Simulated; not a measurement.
# Rh: a trial structure relaxed, part 3 of 3

Aim: relax Rh from this start, trigonal selenium type (P3_121, No. 152), and see where it ends.

DFT PBE, scalar-relativistic, plane waves, PAW. Earlier steps stand in the parts before.

## 4. Relaxing cell and atoms

input.yaml reads:

```yaml
crystal:
  lattice:
    - [1.8150180532, 1.0479011616, 1.4272245087]
    - [-1.8150180532, 1.0479011616, 1.4272245087]
    - [0.0, -2.0958023232, 1.4272245087]
  atoms:
    - { symbol: Rh, position: [0.5, 0.5, 0.5] }
basis:
  ecutwfc: 420
kpoints:
  mp_grid: { grid: [21, 21, 21] }
hamiltonian:
  xc: pbe
scf:
  occupations: { method: gaussian, width: 0.1 }
output:
  forces: true
  stress: true
  eigenvalues: true
relax:
  adjacent_minimum: "off"
  f_tol: 0.01
  max_steps: 80
  cell: { stress_tol: 0.05 }
```

Output:

```text
Warning: RAYON_NUM_THREADS=1 ignored (pool sized by the plan → 1); use --threads N
Engine: dft, x86_64-unknown-linux-gnu
Pseudopotentials: kind: paw
Pseudopotential: Rh, paw, valence charge 17, recommended cutoff 420 eV (normal), Rh.paw
Functional definition: PBE
  parameter kappa = 0.804
  parameter beta = 0.06672455060314922
  exchange = pbe_x(kappa = kappa, mu = beta*pi^2/3)
  correlation = pbe_c(beta = beta)
Crystal: 1 atoms, lattice volume = 16.287 Å³
Basis set: ecut = 420 eV, 317 PW (Γ), exchange–correlation on 36×36×36 points (8 copies of the dense FFT grid, shifted against one another)
Bands: 13, of which v1, the nominal top of the filled ones, is band 9 counted from 1 (8 counted from 0)
Symmetry: 12 space group operations
Space group: R-3m (ITA 166), of the structure as read, at distance tolerance 2.5e-5 Å
k-points: 891 of 9261
Non-local potential: Rh, projectors of the file, l = 0: 3, l = 1: 2, l = 2: 2, l = 3: 1
PAW form: soft (Blöchl's): semilocal exchange-correlation on the pseudo side does not see the compensation charge
PAW one-centre angular grid: Rh, 590 points (default); XC on 64 Gauss nodes
Initial density: superposition of atomic densities (neutral atoms: chi_scale 0, normalization atom), corrected by the library's trained network
Initial wavefunctions: pseudopotential atomic-orbital guess
Functional: x = pbe(κ = 0.804, μ = 0.2195149727645171), c = pbe(β = 0.06672455060314922)
SCF iter   1: F=—  HF=-6402.096689 eV  |F-HF|=—  |Δ(HF+E_count)|=         —  Δρ=5.42e-3  dr2=4.03e-3  ethr=1.77e-3  ⟨swp⟩=4.9  Hψ=62859  notcnv=0
preconditioner: auto → none  [metal: Δε(μ)=0.002 eV  Ē_g=12.683 eV  σ=0.100 eV  W_gap=0.01  n_scr=6 (ndim 8)  ℏωp=27.6 eV  f_vac=0.000  D(μ)=1.87/eV (n_scr^D=26)  sad-step TF]
SCF iter   2: F=—  HF=-6402.096464 eV  |F-HF|=—  |Δ(HF+E_count)|=   2.25e-4  Δρ=2.33e-3  dr2=6.32e-4  ethr=2.37e-5  ⟨swp⟩=1.8  Hψ=21255  notcnv=0
SCF iter   3: F=—  HF=-6402.096476 eV  |F-HF|=—  |Δ(HF+E_count)|=   1.17e-5  Δρ=4.60e-4  dr2=1.47e-5  ethr=3.72e-6  ⟨swp⟩=2.1  Hψ=14688  notcnv=0
SCF iter   4: F=—  HF=-6402.096515 eV  |F-HF|=—  |Δ(HF+E_count)|=   3.95e-5  Δρ=1.19e-4  dr2=1.70e-6  ethr=8.65e-8  ⟨swp⟩=2.4  Hψ=18383  notcnv=0
iter 5 did not close the SCF: its close was put off for the readings that it lacked (scf_convergence_deferred on its scf_iter line)
SCF iter   5: F=-6402.096515 eV  HF=-6402.096515 eV  |F-HF|=6.29e-10  |Δ(HF+E_count)|=   3.34e-7  Δρ=1.96e-5  dr2=4.23e-8  ethr=9.97e-9  ⟨swp⟩=2.3  Hψ=17184  notcnv=0
SCF iter   6: F=-6402.096515 eV  HF=-6402.096515 eV  |F-HF|=1.28e-9  |Δ(HF+E_count)|=   1.59e-8  Δρ=4.72e-6  dr2=2.75e-9  ethr=2.49e-10  ⟨swp⟩=2.9  Hψ=41325  notcnv=0
SCF 1 converged in 6 iterations: F = -6402.096515 eV  dr2 = 2.75e-9
relax step   1: F+E_penalty+E_count = -6402.09651503 eV  Δ(F+E_penalty+E_count) = +0.000e0 eV  max|allowed force component| = 0.000e0 eV/Å  Δτ_max = 0.0000 Å  P = +0.060 GPa  Ω = 16.287 Å³  (6 SCF iters, dr2 threshold 1.00e-7 eV, accepted)
Crystal: 1 atoms, lattice volume = 16.302 Å³
Initial density: handed on by an earlier stage of this run
Initial wavefunctions: those handed on with the density
iter 1 solved again at ethr=1.61e-7 eV; its pass at ethr=3.10e-3 eV (dr2=2.74e-5 eV) is discarded
SCF iter   1: F=—  HF=-6402.097180 eV  |F-HF|=—  |Δ(HF+E_count)|=         —  Δρ=6.57e-4  dr2=3.05e-5  ethr=1.61e-7  ⟨swp⟩=2.0  Hψ=87043  notcnv=0
preconditioner: auto → none  [metal: Δε(μ)=0.004 eV  Ē_g=12.655 eV  σ=0.100 eV  W_gap=0.02  n_scr=6 (ndim 8)  ℏωp=27.6 eV  f_vac=0.000  D(μ)=1.85/eV (n_scr^D=26)]
SCF iter   2: F=—  HF=-6402.097203 eV  |F-HF|=—  |Δ(HF+E_count)|=   2.30e-5  Δρ=3.79e-4  dr2=6.03e-6  ethr=1.61e-7  ⟨swp⟩=1.0  Hψ=11583  notcnv=0
SCF iter   3: F=—  HF=-6402.097204 eV  |F-HF|=—  |Δ(HF+E_count)|=   1.16e-6  Δρ=8.88e-5  dr2=9.87e-7  ethr=3.55e-8  ⟨swp⟩=2.0  Hψ=15731  notcnv=0
SCF iter   4: F=—  HF=-6402.097204 eV  |F-HF|=—  |Δ(HF+E_count)|=   1.52e-7  Δρ=3.14e-5  dr2=1.41e-7  ethr=5.81e-9  ⟨swp⟩=2.5  Hψ=17378  notcnv=0
SCF iter   5: F=-6402.097204 eV  HF=-6402.097204 eV  |F-HF|=1.24e-9  |Δ(HF+E_count)|=   3.67e-8  Δρ=6.04e-6  dr2=2.82e-9  ethr=5.88e-10  ⟨swp⟩=4.0  Hψ=34159  notcnv=0
SCF 2 converged in 5 iterations: F = -6402.097204 eV  dr2 = 2.82e-9
relax step   2: F+E_penalty+E_count = -6402.09720397 eV  Δ(F+E_penalty+E_count) = -6.889e-4 eV  max|allowed force component| = 0.000e0 eV/Å  Δτ_max = 0.0000 Å  P = -0.072 GPa  Ω = 16.302 Å³  energy of the carried Pulay correction = -6.541e-6 eV  (5 SCF iters, dr2 threshold 1.00e-7 eV, accepted)
Crystal: 1 atoms, lattice volume = 16.284 Å³
Basis set: ecut = 420 eV, 305 PW (Γ), exchange–correlation on 36×36×36 points (8 copies of the dense FFT grid, shifted against one another)
iter 1 solved again at ethr=1.40e-6 eV; its pass at ethr=3.10e-3 eV (dr2=2.39e-4 eV) is discarded
SCF iter   1: F=—  HF=-6402.097864 eV  |F-HF|=—  |Δ(HF+E_count)|=         —  Δρ=1.76e-3  dr2=2.10e-4  ethr=1.40e-6  ⟨swp⟩=2.0  Hψ=89815  notcnv=0
preconditioner: auto → none  [metal: Δε(μ)=0.004 eV  Ē_g=12.660 eV  σ=0.100 eV  W_gap=0.02  n_scr=6 (ndim 8)  ℏωp=27.6 eV  f_vac=0.000  D(μ)=1.81/eV (n_scr^D=26)]
SCF iter   2: F=—  HF=-6402.097863 eV  |F-HF|=—  |Δ(HF+E_count)|=   1.28e-6  Δρ=1.02e-3  dr2=4.27e-5  ethr=1.23e-6  ⟨swp⟩=1.0  Hψ=11583  notcnv=0
SCF iter   3: F=—  HF=-6402.097893 eV  |F-HF|=—  |Δ(HF+E_count)|=   3.03e-5  Δρ=1.57e-4  dr2=2.77e-6  ethr=2.51e-7  ⟨swp⟩=1.0  Hψ=11583  notcnv=0
SCF iter   4: F=—  HF=-6402.097893 eV  |F-HF|=—  |Δ(HF+E_count)|=   2.71e-7  Δρ=7.07e-5  dr2=7.39e-7  ethr=1.63e-8  ⟨swp⟩=2.4  Hψ=18479  notcnv=0
SCF iter   5: F=-6402.097893 eV  HF=-6402.097893 eV  |F-HF|=3.79e-9  |Δ(HF+E_count)|=   2.05e-7  Δρ=1.20e-5  dr2=1.02e-8  ethr=5.88e-10  ⟨swp⟩=3.0  Hψ=43034  notcnv=0
SCF 3 converged in 5 iterations: F = -6402.097893 eV  dr2 = 1.02e-8
relax step   3: F+E_penalty+E_count = -6402.09789251 eV  Δ(F+E_penalty+E_count) = -6.885e-4 eV  max|allowed force component| = 0.000e0 eV/Å  Δτ_max = 0.0000 Å  P = +0.156 GPa  Ω = 16.284 Å³  energy of the carried Pulay correction = +9.534e-6 eV  (5 SCF iters, dr2 threshold 1.00e-7 eV, accepted)
Crystal: 1 atoms, lattice volume = 16.301 Å³
iter 1 solved again at ethr=2.08e-7 eV; its pass at ethr=3.10e-3 eV (dr2=3.53e-5 eV) is discarded
SCF iter   1: F=—  HF=-6402.097883 eV  |F-HF|=—  |Δ(HF+E_count)|=         —  Δρ=2.61e-4  dr2=5.13e-6  ethr=2.08e-7  ⟨swp⟩=3.5  Hψ=82104  notcnv=0
preconditioner: auto → none  [metal: Δε(μ)=0.009 eV  Ē_g=12.647 eV  σ=0.100 eV  W_gap=0.05  n_scr=6 (ndim 8)  ℏωp=27.6 eV  f_vac=0.000  D(μ)=1.81/eV (n_scr^D=26)]
SCF iter   2: F=—  HF=-6402.097906 eV  |F-HF|=—  |Δ(HF+E_count)|=   2.33e-5  Δρ=1.50e-4  dr2=1.01e-6  ethr=3.02e-8  ⟨swp⟩=1.6  Hψ=13721  notcnv=0
SCF iter   3: F=—  HF=-6402.097906 eV  |F-HF|=—  |Δ(HF+E_count)|=   1.26e-7  Δρ=5.70e-5  dr2=2.76e-7  ethr=5.91e-9  ⟨swp⟩=2.7  Hψ=18259  notcnv=0
SCF iter   4: F=-6402.097906 eV  HF=-6402.097906 eV  |F-HF|=5.58e-9  |Δ(HF+E_count)|=   3.59e-8  Δρ=8.11e-6  dr2=8.40e-9  ethr=5.85e-10  ⟨swp⟩=5.0  Hψ=54290  notcnv=0
SCF 4 converged in 4 iterations: F = -6402.097906 eV  dr2 = 8.40e-9
relax step   4: F+E_penalty+E_count = -6402.09790633 eV  Δ(F+E_penalty+E_count) = -1.382e-5 eV  max|allowed force component| = 0.000e0 eV/Å  Δτ_max = 0.0000 Å  P = -0.036 GPa  Ω = 16.301 Å³  energy of the carried Pulay correction = -1.344e-6 eV  (4 SCF iters, dr2 threshold 9.94e-8 eV, accepted)
Initial wavefunctions: pseudopotential atomic-orbital guess (no wavefunctions were taken with the density)
iter 1 solved again at ethr=1.12e-8 eV; its pass at ethr=3.10e-3 eV (dr2=1.91e-6 eV) is discarded
SCF iter   1: F=—  HF=-6402.097838 eV  |F-HF|=—  |Δ(HF+E_count)|=         —  Δρ=2.75e-4  dr2=4.08e-7  ethr=1.12e-8  ⟨swp⟩=3.7  Hψ=100331  notcnv=0
SCF iter   2: F=—  HF=-6402.097901 eV  |F-HF|=—  |Δ(HF+E_count)|=   6.26e-5  Δρ=1.34e-4  dr2=7.65e-8  ethr=2.40e-9  ⟨swp⟩=1.0  Hψ=11583  notcnv=0
SCF iter   3: F=—  HF=-6402.097913 eV  |F-HF|=—  |Δ(HF+E_count)|=   1.25e-5  Δρ=2.67e-5  dr2=5.62e-9  ethr=4.50e-10  ⟨swp⟩=1.0  Hψ=11583  notcnv=0
SCF iter   4: F=—  HF=-6402.097914 eV  |F-HF|=—  |Δ(HF+E_count)|=   4.93e-7  Δρ=4.09e-6  dr2=1.92e-9  ethr=3.31e-11  ⟨swp⟩=2.5  Hψ=17938  notcnv=0
SCF iter   5: F=—  HF=-6402.097914 eV  |F-HF|=—  |Δ(HF+E_count)|=   2.35e-9  Δρ=6.44e-7  dr2=1.12e-11  ethr=1.13e-11  ⟨swp⟩=2.3  Hψ=16066  notcnv=0
SCF iter   6: F=-6402.097914 eV  HF=-6402.097914 eV  |F-HF|=9.09e-13  |Δ(HF+E_count)|=  1.35e-10  Δρ=7.86e-8  dr2=7.44e-13  ethr=1.00e-12  ⟨swp⟩=5.0  Hψ=42030  notcnv=0
SCF 5 converged in 6 iterations: F = -6402.097914 eV  dr2 = 7.44e-13
relax step   5: F+E_penalty+E_count = -6402.09791363 eV  Δ(F+E_penalty+E_count) = -7.298e-6 eV  max|allowed force component| = 0.000e0 eV/Å  Δτ_max = 0.0000 Å  P = -0.035 GPa  Ω = 16.301 Å³  stress off target by 3.90e-2 GPa  SCF on the basis re-selected at this cell (its energy is not comparable with the rows above)  (6 SCF iters)
basis re-selected at this cell: Δ(F+E_penalty+E_count) = -7.298e-6 eV, ΔP = +0.001 GPa vs the last step (what re-selecting the basis moved, of the pressure what is left beyond the Pulay correction that the steps carried, after the strain that the cell walked since its last selection, with what the two solves' SCF thresholds leave and, on support functions, any second-order correction that the steps lacked; it is no measure of the basis error at this ecutwfc). This SCF's stress stands 3.90e-2 GPa from its target on what of the cell is left free (relax.cell.stress_tol is 5.00e-2 GPa) and its largest allowed force component is 0.00e0 eV/Å (relax.f_tol is 1.00e-2 eV/Å): within both
SCF converged after 6 iterations
Free energy (F): -6402.097914 eV
Harris-Foulkes:  -6402.097914 eV  (|F-HF|=9.09e-13)
Internal energy: -6402.088848 eV  (E = F + TS)
E sigma→0 (E₀):  -6402.093381 eV
Entropy (-TS):   -0.009066 eV (-9.066 meV/atom)
Fermi energy:    18.043011 eV
--- Per-component energies (eV) ---
  E_band       = -151.292195
  E_kinetic    = 573.123970
  E_local      = -1858.868210  (includes V_loc(G=0)·N_el)
  E_nonlocal   = 357.347290
  E_hartree    = 663.525518
  E_xc         = -220.828335
  E_vxc        = -277.090043  (∫ρ·V_xc dr)
  E_paw        = -3588.020750  (= ΣΔE_a)
  E_vpaw       = -272.857180  (= ΣTr[D̂ρ^β])
  E_aug_tail   = 0.000901  (compensation charges beyond the density's cutoff)
  E_ewald      = -2328.369231
  E_smearing   = -0.009066  (= −TS)
  E_closure    = 0.000000  (closes the sum)
  Σ components = -6402.097914   (vs F -6402.097914, Δ=0.00e0)
--- Forces (eV/Å), atoms counted from 1 ---
  atom   1  Rh     0.00000000     0.00000000     0.00000000
  max |Σ_I F_I| component: 1.31e-30 eV/Å
--- Stress (GPa, compression-positive) ---
       -0.038999       0.000000       0.000000
        0.000000      -0.038999       0.000000
        0.000000      -0.000000      -0.027203
  P = ⅓ Tr σ = -0.0351 GPa (-0.351 kbar)
--- Band table (eV; the first three rows and the last of 891) ---
  k-point 0: bands = ["-60.4091", "-27.9267", "-27.9267", "-27.9267", "11.3211", "12.9785", "12.9785", "18.7953", "18.7957", "18.7957", "34.7731", "34.7731", "34.7774"]
  k-point 1: bands = ["-60.4074", "-27.9428", "-27.9254", "-27.9254", "11.3869", "12.9913", "13.0375", "18.7393", "18.7396", "18.7999", "34.2997", "34.8867", "34.8897"]
  k-point 2: bands = ["-60.4023", "-27.9896", "-27.9215", "-27.9215", "11.5741", "13.0289", "13.2195", "18.5793", "18.5797", "18.8127", "33.1734", "35.2186", "35.2218"]
  k-point 890: bands = ["-60.1779", "-28.4586", "-28.4583", "-28.4578", "13.6469", "13.6704", "13.6727", "20.3961", "20.3961", "28.2766", "29.7851", "30.1467", "30.1555"]
--- Relaxed structure (4 steps of the walk, 4 accepted, 1 SCFs on fresh bases) ---
  F+E_penalty+E_count = -6402.09791363 eV   max|allowed force component| = 0.000e0 eV/Å   (the final SCF, on the basis selected at the relaxed cell)
  cell:  # Å, volume = 16.3011 Å³
    - [1.7931364069713056, 1.0352677872586016, 1.4635269973747251]
    - [-1.7931364069713056, 1.0352677872586016, 1.4635269973747251]
    - [-3.703656471139489e-32, -2.070535574517203, 1.4635269973747251]
  atoms:
    - { symbol: Rh, position: [0.49999999999999983, 0.49999999999999983, 0.49999999999999983] }
```

It took 33 s on 1 thread of an x86-64 CPU, shared host; peak memory 0.59 GiB.

The steps of the relaxation:

| step | energy from step 1 (eV/cell) | largest force component (eV/Å) | pressure (GPa) | volume (Å³) |
| --- | --- | --- | --- | --- |
| 1 | 0.0000 | 0.0000 | 0.06 | 16.29 |
| 2 | -0.0007 | 0.0000 | -0.07 | 16.30 |
| 3 | -0.0014 | 0.0000 | 0.16 | 16.28 |
| 4 | -0.0014 | 0.0000 | -0.04 | 16.30 |
| 5 | -0.0014 | 0.0000 | -0.04 | 16.30 |

Step 1 is the start. Step 5 repeats the geometry before it on a plane-wave basis chosen anew for that cell, so its energy need not be comparable with the rows above.

Lengths and angles in the start's conventional setting:

|  | before | after | change |
| --- | --- | --- | --- |
| a (Å) | 3.630 | 3.586 | -1.2 % |
| b (Å) | 3.630 | 3.586 | -1.2 % |
| c (Å) | 4.282 | 4.391 | +2.5 % |
| volume (Å³/atom) | 16.29 | 16.30 | +0.1 % |
| shortest distance (Å) | 2.536 | 2.536 | 0.0 % |
| space group (0.01 Å) | R-3m | Pm-3m | changed |

Forces and stress were held to the start's 12 operations: a distortion of lower symmetry was not tested.

## 5. Results

What follows sums up all 3 parts. Changes of volume or cell count from the first structure of part 1.

| quantity | value |
| --- | --- |
| cell | a = 2.536 Å, b = 2.536 Å, c = 2.536 Å, α = 90.00°, β = 90.00°, γ = 90.00° |
| space group | Pm-3m (No. 221) |
| volume | 16.30 Å³/atom |
| gap on the mesh | none (metal) |

The structure ended in another space group than at the start: P3_121 to Pm-3m. Where forces pass 15 eV/Å atoms stand far too close, the PAW spheres overlap strongly and those numbers are rough.
